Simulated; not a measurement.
This script for energies of removing a hydrogen of CH6GeTe, SMILES [CH3][GeH2][TeH] with the program through its Python package holds a mistake.

`bde_ch6gete.py`:
```python
import dft


def energy(molecule, charge=0, unpaired=0):
    calc = molecule.calculation().functional("pbe")
    if charge:
        calc = calc.charge(charge)
    if unpaired:
        calc = calc.spin("collinear", total=unpaired)
    return calc.run(threads=1, backend="cpu").report["free_energy_ev"]

GEOMETRY = """
C    -0.49660    0.86380   -0.63890
Ge    0.41540   -0.74400   -0.29400
Te    1.38160   -0.63960    2.05130
H    -0.90630    0.87940   -1.67380
H     0.15590    1.76000   -0.59710
H    -1.35750    1.04580    0.09360
H     1.58420   -0.90790   -1.32740
H    -0.51980   -1.92280   -0.39840
H    -0.16840   -0.38090    2.76760
"""

def without(molecule, index):
    rest = dft.Crystal.molecule()
    for i, site in enumerate(molecule.cartesian_sites):
        if i != index:
            rest = rest.atom(site.symbol, site.position_ang)
    return rest


def main() -> None:
    system = dft.Crystal.molecule()
    for line in GEOMETRY.strip().splitlines():
        symbol, *xyz = line.split()
        system = system.atom(symbol, [float(v) for v in xyz])

    whole = energy(system, 0)
    hydrogen = energy(dft.Crystal.molecule().atom("H", (0, 0, 0)), 0, 1)
    print(f"E(molecule) = {whole:.5f} eV, E(H) = {hydrogen:.5f} eV")
    for index in [5, 7, 8]:
        radical = energy(without(system, index), 0, 1)
        print(f"H{index}: homolysis {(radical + hydrogen - whole):.3f} eV")
        anion = energy(without(system, index), -1)
        print(f"H{index}: loss of a proton {(anion - whole):.3f} eV")


if __name__ == "__main__":
    main()
```

Running `python bde_ch6gete.py` prints:
```text
Traceback (most recent call last):
  File "bde_ch6gete.py", line 49, in <module>
    main()
    ~~~~^^
  File "bde_ch6gete.py", line 38, in main
    whole = energy(system, 0)
  File "bde_ch6gete.py", line 10, in energy
    return calc.run(threads=1, backend="cpu").report["free_energy_ev"]
           ~~~~~~~~^^^^^^^^^^^^^^^^^^^^^^^^^^
  ...
dft.RefusalError: crystal.periodic: [false, false, false] — plane waves serve no molecule in free space; run it in a periodic box (the manual's SCF settings, § Molecules in a box). Leave crystal.periodic out and type crystal.lattice, kpoints, scf.occupations.method, an open shell's moments and, for an ion, output.charged_corrections. Or set basis.gaussian
```
(Library frames cut from the traceback.)

Find the fault and give the corrected script.

The fault: no basis is stated. Mended:

`bde_ch6gete.py`
```python
import dft


def energy(molecule, charge=0, unpaired=0):
    calc = (
        molecule.calculation()
        .basis(gaussian="def2-SVPD")
        .functional("pbe")
    )
    if charge:
        calc = calc.charge(charge)
    if unpaired:
        calc = calc.spin("collinear", total=unpaired)
    return calc.run(threads=1, backend="cpu").report["free_energy_ev"]

GEOMETRY = """
C    -0.49660    0.86380   -0.63890
Ge    0.41540   -0.74400   -0.29400
Te    1.38160   -0.63960    2.05130
H    -0.90630    0.87940   -1.67380
H     0.15590    1.76000   -0.59710
H    -1.35750    1.04580    0.09360
H     1.58420   -0.90790   -1.32740
H    -0.51980   -1.92280   -0.39840
H    -0.16840   -0.38090    2.76760
"""

def without(molecule, index):
    rest = dft.Crystal.molecule()
    for i, site in enumerate(molecule.cartesian_sites):
        if i != index:
            rest = rest.atom(site.symbol, site.position_ang)
    return rest


def main() -> None:
    system = dft.Crystal.molecule()
    for line in GEOMETRY.strip().splitlines():
        symbol, *xyz = line.split()
        system = system.atom(symbol, [float(v) for v in xyz])

    whole = energy(system, 0)
    hydrogen = energy(dft.Crystal.molecule().atom("H", (0, 0, 0)), 0, 1)
    print(f"E(molecule) = {whole:.5f} eV, E(H) = {hydrogen:.5f} eV")
    for index in [5, 7, 8]:
        radical = energy(without(system, index), 0, 1)
        print(f"H{index}: homolysis {(radical + hydrogen - whole):.3f} eV")
        anion = energy(without(system, index), -1)
        print(f"H{index}: loss of a proton {(anion - whole):.3f} eV")


if __name__ == "__main__":
    main()
```

After the fix:

```console
$ python bde_ch6gete.py
E(molecule) = -64928.22835 eV, E(H) = -13.56840 eV
H5: homolysis 4.885 eV
H5: loss of a proton 17.130 eV
H7: homolysis 3.466 eV
H7: loss of a proton 15.919 eV
H8: homolysis 3.074 eV
H8: loss of a proton 14.323 eV
```

Reading the output:
- Total energies depend on the basis set; only differences at equal settings carry meaning.
- The geometry is a force-field or estimated start, not a minimum of this method, and the basis set is short of its limit. All parts are taken at fixed geometry, without zero-point energy.
- def2 sets replace the cores of elements past krypton by effective core potentials.
- The spin-orbit lowering of heavy atoms is left out.
- Hardware and time: 68 s on 1 thread of Arm Neoverse V1, on a shared host, peak memory 0.39 GiB.
